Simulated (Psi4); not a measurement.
**TPSS/def2-TZVPP (core potential, sweep point 4) run of AuBr (bromogold)**

What is the vertical ionisation energy of AuBr (bromogold) at TPSS/def2-TZVPP (core potential, sweep point 4)? The job is set up through a Python script.

The calculation is run with Psi4 1.11.

## Step 1: The system as given

AuBr: 2 atoms, total charge 0, spin state singlet. As SMILES, `[Br][Au]`. The coordinates come from a PBE0-D4/def2-TZVP relaxation.

Bond lengths: Br1–Au2 2.350 Å.

## Step 2: A single-point energy at TPSS/def2-TZVPP (core potential, sweep point 4)

The input, job.py:

```python
import psi4

psi4.set_memory(1600000000)
psi4.set_num_threads(1)
psi4.set_output_file('output.dat', False)

m = psi4.geometry("""
Br     1.91826099    -0.72735559     0.95676834
Au    -1.86270304     0.61359407    -0.94902046
units bohr
symmetry c1
""")

options = {'reference': 'rks', 'puream': True, 'scf_type': 'pk', 'dft_radial_points': 99, 'dft_spherical_points': 590}
psi4.set_options(options)

e_tot = psi4.energy('tpss/def2-TZVPP')
print(f'total energy {e_tot:.8f} hartree = {e_tot * 27.211386:.5f} eV')
for k, v in sorted(psi4.core.scalar_variables().items()):
    print(f'{k:45s} {v:18.10f}')
```

The run is started by

```sh
$ python job.py
```

output.dat:

```text
[...]
    !!!  WARNING: ECP capability is in beta. Please check occupations closely.  !!!
[...]
  Running in c1 symmetry.
[...]
  Nuclear repulsion =  149.728201061889820
[...]
  Multiplicity = 1
[...]
  Nalpha       = 27
  Nbeta        = 27
[...]
    Number of basis functions: 104
[...]
   @RKS iter   1: -2709.33939541614154   -1.22477e+00   1.58578e-02 DIIS/ADIIS
[...]
   @RKS iter  10: -2709.79267047042094   -7.62029e-08   4.34147e-07 DIIS
[...]
    Orbital Energies [Eh]
    ---------------------
    Doubly Occupied:
       1A   -481.725984     2A    -61.942681     3A    -55.777717
       4A    -55.773645     5A    -55.773645     6A     -8.473042
       7A     -6.318666     8A     -6.306257     9A     -6.306257
      10A     -4.051581    11A     -2.484683    12A     -2.481426
      13A     -2.481426    14A     -2.472223    15A     -2.472221
      16A     -2.272753    17A     -2.254085    18A     -2.254084
      19A     -0.703280    20A     -0.370197    21A     -0.322592
      22A     -0.322592    23A     -0.285362    24A     -0.285362
      25A     -0.264360    26A     -0.240844    27A     -0.240844
[...]
  @RKS Final Energy: -2709.79267047042094
   => Energetics <=
    Nuclear Repulsion Energy =            149.7282010618898198
    One-Electron Energy =               -4119.2664917092215546
    Two-Electron Energy =                1363.7472232913603420
    DFT Exchange-Correlation Energy =    -104.0016031144493382
    Empirical Dispersion Energy =           0.0000000000000000
    VV10 Nonlocal Energy =                  0.0000000000000000
    Total Energy =                      -2709.7926704704209442
[...]
 Multipole Moments:
 ------------------------------------------------------------------------------------
     Multipole            Electronic (a.u.)      Nuclear  (a.u.)        Total (a.u.)
 ------------------------------------------------------------------------------------
 L = 1.  Multiply by 2.5417464519 to convert [e a0] to [Debye]
 Dipole X            :         -0.0000006            0.0000000           -0.0000006
 Dipole Y            :          0.0000004           -0.0000000            0.0000004
 Dipole Z            :        -88.0554186           86.8423874           -1.2130311
 Magnitude           :                                                    1.2130311
[...]
```

The script printed:

```text
total energy -2709.79267047 hartree = -73737.21434 eV
CURRENT ENERGY                                  -2709.7926704704
CURRENT REFERENCE ENERGY                        -2709.7926704704
DD SOLVATION ENERGY                                 0.0000000000
DFT FUNCTIONAL TOTAL ENERGY                     -2709.7926704704
DFT TOTAL ENERGY                                -2709.7926704704
DFT VV10 ENERGY                                     0.0000000000
DFT XC ENERGY                                    -104.0016031144
GRID ELECTRONS ALPHA                               26.9999996340
GRID ELECTRONS BETA                                26.9999996340
GRID ELECTRONS TOTAL                               53.9999992681
NUCLEAR REPULSION ENERGY                          149.7282010619
ONE-ELECTRON ENERGY                             -4119.2664917092
PCM POLARIZATION ENERGY                             0.0000000000
PE ENERGY                                           0.0000000000
SCF ITERATION ENERGY                            -2709.7926704704
SCF ITERATIONS                                     10.0000000000
SCF TOTAL ENERGY                                -2709.7926704704
TWO-ELECTRON ENERGY                              1363.7472232914
XC GRID RADIAL POINTS                              99.0000000000
XC GRID SPHERICAL POINTS                          590.0000000000
XC GRID TOTAL POINTS                           109813.0000000000
```

Wall time 11 s (1 thread of Intel Xeon 6975P-C (Granite Rapids), shared host); peak memory 0.7 GiB.

## Step 3: The doublet cation, same level

The input, aubr.py:

```python
import psi4

psi4.set_memory(1600000000)
psi4.set_num_threads(1)
psi4.set_output_file('output.dat', False)

mol = psi4.geometry("""
1 2
Br     1.91826099    -0.72735559     0.95676834
Au    -1.86270304     0.61359407    -0.94902046
units au
symmetry c1
""")

options = {'reference': 'uks', 'puream': True, 'scf_type': 'pk', 'dft_radial_points': 99, 'dft_spherical_points': 590, 'maxiter': 150}
psi4.set_options(options)

energy_value, wavefunction = psi4.energy('tpss/def2-TZVPP', return_wfn=True)
print(f'tpss/def2-TZVPP energy: {energy_value:.10f} Eh')
for k, v in sorted(psi4.core.scalar_variables().items()):
    print(f'{k:45s} {v:18.10f}')
```

The run is started by

```sh
$ python aubr.py
```

output.dat:

```text
[...]
    !!!  WARNING: ECP capability is in beta. Please check occupations closely.  !!!
[...]
  Running in c1 symmetry.
[...]
  Nuclear repulsion =  149.728201061889820
[...]
  Multiplicity = 2
[...]
  Nalpha       = 27
  Nbeta        = 26
[...]
    Number of basis functions: 104
[...]
   @UKS iter   1: -2708.88853026495963   -7.73904e-01   1.60532e-02 ADIIS/DIIS
[...]
   @UKS iter  12: -2709.42924240322964   -9.17225e-09   1.93974e-07 DIIS
[...]
   @S^2 Observed:                7.531249988E-01
[...]
    Orbital Energies [Eh]
    ---------------------
    Alpha Occupied:
       1A   -482.029087     2A    -62.243600     3A    -56.079550
       4A    -56.076988     5A    -56.073241     6A     -8.773800
       7A     -6.619109     8A     -6.613035     9A     -6.601747
      10A     -4.317559    11A     -2.787200    12A     -2.786579
      13A     -2.778211    14A     -2.773546    15A     -2.771894
      16A     -2.541287    17A     -2.525937    18A     -2.511819
      19A     -0.997279    20A     -0.636581    21A     -0.603878
      22A     -0.580745    23A     -0.542055    24A     -0.541462
      25A     -0.535023    26A     -0.514026    27A     -0.504714
    Alpha Virtual:
[...]
  @UKS Final Energy: -2709.42924240322964
   => Energetics <=
    Nuclear Repulsion Energy =            149.7282010618898198
    One-Electron Energy =               -4104.0161774621219593
    Two-Electron Energy =                1348.5713519079754406
    DFT Exchange-Correlation Energy =    -103.7126179109728383
    Empirical Dispersion Energy =           0.0000000000000000
    VV10 Nonlocal Energy =                  0.0000000000000000
    Total Energy =                      -2709.4292424032296367
[...]
 Multipole Moments:
 ------------------------------------------------------------------------------------
     Multipole            Electronic (a.u.)      Nuclear  (a.u.)        Total (a.u.)
 ------------------------------------------------------------------------------------
 L = 1.  Multiply by 2.5417464519 to convert [e a0] to [Debye]
 Dipole X            :         -0.0000029            0.0000000           -0.0000029
 Dipole Y            :          0.0000012           -0.0000000            0.0000012
 Dipole Z            :        -86.8769940           86.8423874           -0.0346066
 Magnitude           :                                                    0.0346066
[...]
```

The script printed:

```text
tpss/def2-TZVPP energy: -2709.4292424032 Eh
CURRENT ENERGY                                  -2709.4292424032
CURRENT REFERENCE ENERGY                        -2709.4292424032
DD SOLVATION ENERGY                                 0.0000000000
DFT FUNCTIONAL TOTAL ENERGY                     -2709.4292424032
DFT TOTAL ENERGY                                -2709.4292424032
DFT VV10 ENERGY                                     0.0000000000
DFT XC ENERGY                                    -103.7126179110
GRID ELECTRONS ALPHA                               26.9999996320
GRID ELECTRONS BETA                                25.9999996292
GRID ELECTRONS TOTAL                               52.9999992612
NUCLEAR REPULSION ENERGY                          149.7282010619
ONE-ELECTRON ENERGY                             -4104.0161774621
PCM POLARIZATION ENERGY                             0.0000000000
PE ENERGY                                           0.0000000000
SCF ITERATION ENERGY                            -2709.4292424032
SCF ITERATIONS                                     12.0000000000
SCF TOTAL ENERGY                                -2709.4292424032
TWO-ELECTRON ENERGY                              1348.5713519080
XC GRID RADIAL POINTS                              99.0000000000
XC GRID SPHERICAL POINTS                          590.0000000000
XC GRID TOTAL POINTS                           109813.0000000000
```

Wall time 16 s (1 thread of Intel Xeon 6975P-C (Granite Rapids), shared host); peak memory 0.7 GiB.

## Step 4: Outcome

At TPSS/def2-TZVPP (core potential, sweep point 4):

| quantity | value |
| --- | --- |
| singlet AuBr: total energy | -2709.79267 Eh |
| singlet AuBr: dipole moment | 3.08 D |
| singlet AuBr: HOMO energy | -6.55 eV |
| singlet AuBr: LUMO energy | -4.49 eV |
| singlet AuBr: HOMO–LUMO gap | 2.07 eV |
| doublet cation: total energy | -2709.42924 Eh |
| doublet cation: HOMO energy (highest over α and β) | -13.49 eV |
| doublet cation: LUMO energy (lowest over α and β) | -13.26 eV |
| doublet cation: ⟨S²⟩ | 0.753 |
| vertical ionisation energy (to the doublet cation) | 9.889 eV |

The vertical ionisation energy comes to 9.89 eV (228 kcal/mol). The negative HOMO energy of the first species, 6.55 eV, lies 3.34 eV below that difference.
